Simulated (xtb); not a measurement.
**C2H4NOSn (SMILES C[O][SnH][C]#N): GFN2-xTB**

Aim: energy and forces of C2H4NOSn. 

The results are computed with xtb 6.7.1.

3 further runs of the same task are left out: 3 set aside as unsound or not needed.

### 1 The system as given

C2H4NOSn: 9 atoms, total charge 0, spin state doublet. SMILES: `C[O][SnH][C]#N`. Geometry: optimised at GFN2-xTB. This is one conformer, not always the lowest.

Bond lengths: C1–O2 1.385 Å, O2–Sn3 2.064 Å, Sn3–C4 2.257 Å, C4–N5 1.144 Å, C1–H6 1.093 Å, C1–H7 1.095 Å, C1–H8 1.096 Å, Sn3–H9 1.965 Å. Some angles: C1–O2–Sn3 140.8°, O2–Sn3–C4 90.1°, Sn3–C4–N5 177.9°, O2–C1–H6 112.6°, O2–C1–H7 110.9°, O2–C1–H8 107.4°, O2–Sn3–H9 105.1°, C4–Sn3–H9 100.4°, H6–C1–H7 109.5°, H6–C1–H8 108.5°.

### 2 Energy and forces at GFN2-xTB

Input file detailed.inp:

```
$chrg 0
$spin 1
$end
```

Input file struc.tmol:

```
$coord
      0.873571254535     -3.052342328279     -1.063038975242  c
      0.765662223641     -0.469230335101     -0.654854352871  o
      0.957416512959      2.144937417209      2.233446519708  sn
     -1.174190776167      4.958363561278     -0.159071475993  c
     -2.216966218175      6.441908173224     -1.335839838593  n
      0.113651908587     -4.139940184237      0.519512167825  h
      2.814667694133     -3.657207755976     -1.448235079308  h
     -0.262114462116     -3.460402228726     -2.745360098786  h
     -1.704646347980      1.146608333652      4.621504761754  h
$end
```

The run is started by

```sh
xtb struc.tmol --gfn2 --json --input detailed.inp --grad | tee run.log
```

Log:

```text
* xtb version 6.7.1
   ID    Z sym.   atoms
    1    6 c      1, 4
    2    8 o      2
    3   50 sn     3
    4    7 n      5
    5    1 h      6-9

           -------------------------------------------------
          |                Calculation Setup                |
           -------------------------------------------------

          program call               : xtb struc.tmol --gfn2 --json --input detailed.inp --grad
          coordinate file            : struc.tmol
          omp threads                :                     1

           -------------------------------------------------
          |                 G F N 2 - x T B                 |
           -------------------------------------------------

      * Hamiltonian:
        H0-scaling (s, p, d)           1.850000    2.230000    2.230000
        zeta-weighting                 0.500000
      * Dispersion:
        s8                             2.700000
        a1                             0.520000
        a2                             5.000000
        s9                             5.000000
      * Repulsion:
        kExp                           1.500000    1.000000
        rExp                           1.000000
      * Coulomb:
        alpha                          2.000000
        third order                    shell-resolved
        anisotropic                    true
        a3                             3.000000
        a5                             4.000000
        cn-shift                       1.200000
        cn-exp                         4.000000
        max-rad                        5.000000

          ...................................................
          :                      SETUP                      :
          :.................................................:
          :  # basis functions                  30          :
          :  # atomic orbitals                  29          :
          :  # shells                           15          :
          :  # electrons                        27          :
          :  max. iterations                   250          :
          :  Hamiltonian                  GFN2-xTB          :
          :  restarted?                      false          :
          :  GBSA solvation                  false          :
          :  PC potential                    false          :
          :  electronic temp.          300.0000000     K    :
          :  accuracy                    1.0000000          :
          :  -> integral cutoff          0.2500000E+02      :
          :  -> integral neglect         0.1000000E-07      :
          :  -> SCF convergence          0.1000000E-05 Eh   :
          :  -> wf. convergence          0.1000000E-03 e    :
          :  Broyden damping             0.4000000          :
          :  net charge                          0          :
          :  unpaired electrons                  1          :
          ...................................................

 iter      E             dE          RMSdq      gap      omega  full diag
   1    -14.1231955 -0.141232E+02  0.143E+01    1.31       0.0  T
   2    -14.3900657 -0.266870E+00  0.141E+01    0.45       1.0  T
   3    -15.4002323 -0.101017E+01  0.611E+00    3.25       1.0  T
   4    -15.4392380 -0.390057E-01  0.358E+00    3.88       1.0  T
   5    -15.4811638 -0.419258E-01  0.130E+00    3.63       1.0  T
   6    -15.4836812 -0.251740E-02  0.931E-01    3.77       1.0  T
   7    -15.4833672  0.314024E-03  0.634E-01    3.75       1.0  T
   8    -15.4855327 -0.216548E-02  0.335E-01    3.72       1.0  T
   9    -15.4859514 -0.418706E-03  0.128E-01    3.74       1.0  T
  10    -15.4859569 -0.549041E-05  0.415E-02    3.74       1.0  T
  11    -15.4859601 -0.320634E-05  0.260E-02    3.74       1.3  T
  12    -15.4859620 -0.189227E-05  0.134E-02    3.74       2.5  T
  13    -15.4859625 -0.553913E-06  0.222E-03    3.74      15.0  T
  14    -15.4859625 -0.121402E-07  0.153E-03    3.74      21.8  T
  15    -15.4859625 -0.255428E-08  0.988E-04    3.74      33.8  T
  16    -15.4859625 -0.399239E-08  0.157E-04    3.74     212.8  T

   *** convergence criteria satisfied after 16 iterations ***

         #    Occupation            Energy/Eh            Energy/eV
      -------------------------------------------------------------
         1        2.0000           -0.8351344             -22.7252
       ...           ...                  ...                  ...
         8        2.0000           -0.5092109             -13.8563
         9        2.0000           -0.4946469             -13.4600
        10        2.0000           -0.4933058             -13.4235
        11        2.0000           -0.4290019             -11.6737
        12        2.0000           -0.4278626             -11.6427
        13        2.0000           -0.4213546             -11.4656
        14        1.0000           -0.3880426             -10.5592 (HOMO)
        15                         -0.2505667              -6.8183 (LUMO)
        16                         -0.2447664              -6.6604
        17                         -0.2048391              -5.5740
        18                         -0.1771560              -4.8207
        19                         -0.1299596              -3.5364
       ...                                ...                  ...
        29                          0.9508813              25.8748
      -------------------------------------------------------------
                  HL-Gap            0.1374759 Eh            3.7409 eV
             Fermi-level           -0.3620013 Eh           -9.8506 eV

 SCC (total)                   0 d,  0 h,  0 min,  0.008 sec
 SCC setup                      ...        0 min,  0.000 sec (  1.126%)
 Dispersion                     ...        0 min,  0.000 sec (  0.523%)
 classical contributions        ...        0 min,  0.000 sec (  0.247%)
 integral evaluation            ...        0 min,  0.001 sec ( 11.429%)
 iterations                     ...        0 min,  0.005 sec ( 60.776%)
 molecular gradient             ...        0 min,  0.002 sec ( 24.218%)
 printout                       ...        0 min,  0.000 sec (  1.422%)

         :::::::::::::::::::::::::::::::::::::::::::::::::::::
         ::                     SUMMARY                     ::
         :::::::::::::::::::::::::::::::::::::::::::::::::::::
         :: total energy             -15.322345030480 Eh    ::
         :: gradient norm              0.000942573015 Eh/a0 ::
         :: HOMO-LUMO gap              3.740909489606 eV    ::
         ::.................................................::
         :: SCC energy               -15.485957265128 Eh    ::
         :: -> isotropic ES            0.019583025769 Eh    ::
         :: -> anisotropic ES          0.002459846992 Eh    ::
         :: -> anisotropic XC          0.014661644972 Eh    ::
         :: -> dispersion             -0.005229795910 Eh    ::
         :: repulsion energy           0.163612234648 Eh    ::
         :: add. restraining           0.000000000000 Eh    ::
         :: total charge               0.000000000034 e     ::
         :::::::::::::::::::::::::::::::::::::::::::::::::::::

           -------------------------------------------------
          |                Property Printout                |
           -------------------------------------------------

    * Orbital Energies and Occupations

         #    Occupation            Energy/Eh            Energy/eV
      -------------------------------------------------------------
         1        2.0000           -0.8351344             -22.7252
         2        2.0000           -0.6810241             -18.5316
         3        2.0000           -0.6534826             -17.7822
         4        2.0000           -0.6120554             -16.6549
         5        2.0000           -0.5329491             -14.5023
         6        2.0000           -0.5324891             -14.4898
         7        2.0000           -0.5275836             -14.3563
         8        2.0000           -0.5092109             -13.8563
         9        2.0000           -0.4946469             -13.4600
        10        2.0000           -0.4933058             -13.4235
        11        2.0000           -0.4290019             -11.6737
        12        2.0000           -0.4278626             -11.6427
        13        2.0000           -0.4213546             -11.4656
        14        1.0000           -0.3880426             -10.5592 (HOMO)
        15                         -0.2505667              -6.8183 (LUMO)
        16                         -0.2447664              -6.6604
        17                         -0.2048391              -5.5740
        18                         -0.1771560              -4.8207
        19                         -0.1299596              -3.5364
        20                         -0.1033228              -2.8116
        21                         -0.0896316              -2.4390
        22                         -0.0477452              -1.2992
        23                          0.1272916               3.4638
        24                          0.1595800               4.3424
        25                          0.1961946               5.3387
       ...                                ...                  ...
        29                          0.9508813              25.8748
      -------------------------------------------------------------
                  HL-Gap            0.1374759 Eh            3.7409 eV
             Fermi-level           -0.3620013 Eh           -9.8506 eV

     #   Z          covCN         q      C6AA      α(0)
     1   6 c        3.634     0.059    19.957     6.429
     2   8 o        1.609    -0.396    20.802     6.156
     3  50 sn       2.344     0.387   403.170    41.177
     4   6 c        1.765     0.027    30.554     8.937
     5   7 n        0.911    -0.132    23.858     7.064
     6   1 h        0.924     0.028     2.621     2.532
     7   1 h        0.924     0.039     2.465     2.455
     8   1 h        0.924     0.063     2.169     2.303
     9   1 h        0.721    -0.075     5.006     3.544

 Mol. C6AA /au·bohr⁶  :       2109.765183
 Mol. C8AA /au·bohr⁸  :     117577.146247
 Mol. α(0) /au        :         80.598910

Wiberg/Mayer (AO) data.
largest (>0.10) Wiberg bond orders for each atom

 ---------------------------------------------------------------------------
     #   Z sym  total        # sym  WBO       # sym  WBO       # sym  WBO
 ---------------------------------------------------------------------------
     1   6 c    3.958 --     2 o    1.030     6 h    0.984     7 h    0.968
                             8 h    0.944
     2   8 o    2.224 --     1 c    1.030     3 sn   0.988
     3  50 sn   2.509 --     2 o    0.988     4 c    0.680     9 h    0.679
                             5 n    0.123
     4   6 c    3.765 --     5 n    2.930     3 sn   0.680
     5   7 n    3.173 --     4 c    2.930     3 sn   0.123
     6   1 h    0.999 --     1 c    0.984
     7   1 h    0.995 --     1 c    0.968
     8   1 h    0.989 --     1 c    0.944
     9   1 h    0.943 --     3 sn   0.679
 ---------------------------------------------------------------------------

Topologies differ in total number of bonds
Writing topology from bond orders to xtbtopo.mol

molecular dipole:
                 x           y           z       tot (Debye)
 q only:        0.603      -0.437       0.674
   full:        1.460      -0.848       0.909       4.874
molecular quadrupole (traceless):
                xx          xy          yy          xz          yz          zz
 q only:       -0.172       3.440      -1.014       1.596       5.074       1.186
  q+dip:        2.785       6.796      -5.235       3.631       5.247       2.449
   full:        2.381       7.857      -3.430       3.822       7.717       1.049

           -------------------------------------------------
          | TOTAL ENERGY              -15.322345030480 Eh   |
          | GRADIENT NORM               0.000942573015 Eh/α |
          | HOMO-LUMO GAP               3.740909489606 eV   |
           -------------------------------------------------

------------------------------------------------------------------------
------------------------------------------------------------------------
 total:
 * wall-time:     0 d,  0 h,  0 min,  0.019 sec
 *  cpu-time:     0 d,  0 h,  0 min,  0.019 sec
 * ratio c/w:     1.000 speedup
 SCF:
 * wall-time:     0 d,  0 h,  0 min,  0.008 sec
 *  cpu-time:     0 d,  0 h,  0 min,  0.008 sec
 * ratio c/w:     1.000 speedup
```

Standard error:

```text
normal termination of xtb
```

Wall time 0.043 s (1 thread of Intel Xeon Platinum 8259CL at 2.50GHz (Skylake/Cascade Lake), shared host).

### 3 Results

At GFN2-xTB:

| quantity | value |
| --- | --- |
| total energy | -15.32235 Eh |
| dipole moment | 4.87 D |
| HOMO energy (partly filled) | -10.56 eV |
| LUMO energy | -6.82 eV |
| dispersion energy | -13.73 kJ/mol |
| largest force on an atom | 0.040 eV/Å |
| mean polarisability (D4 model) | 80.6 bohr³ |

In words: Mulliken charges run from -0.40 on O2 to +0.39 on Sn3.
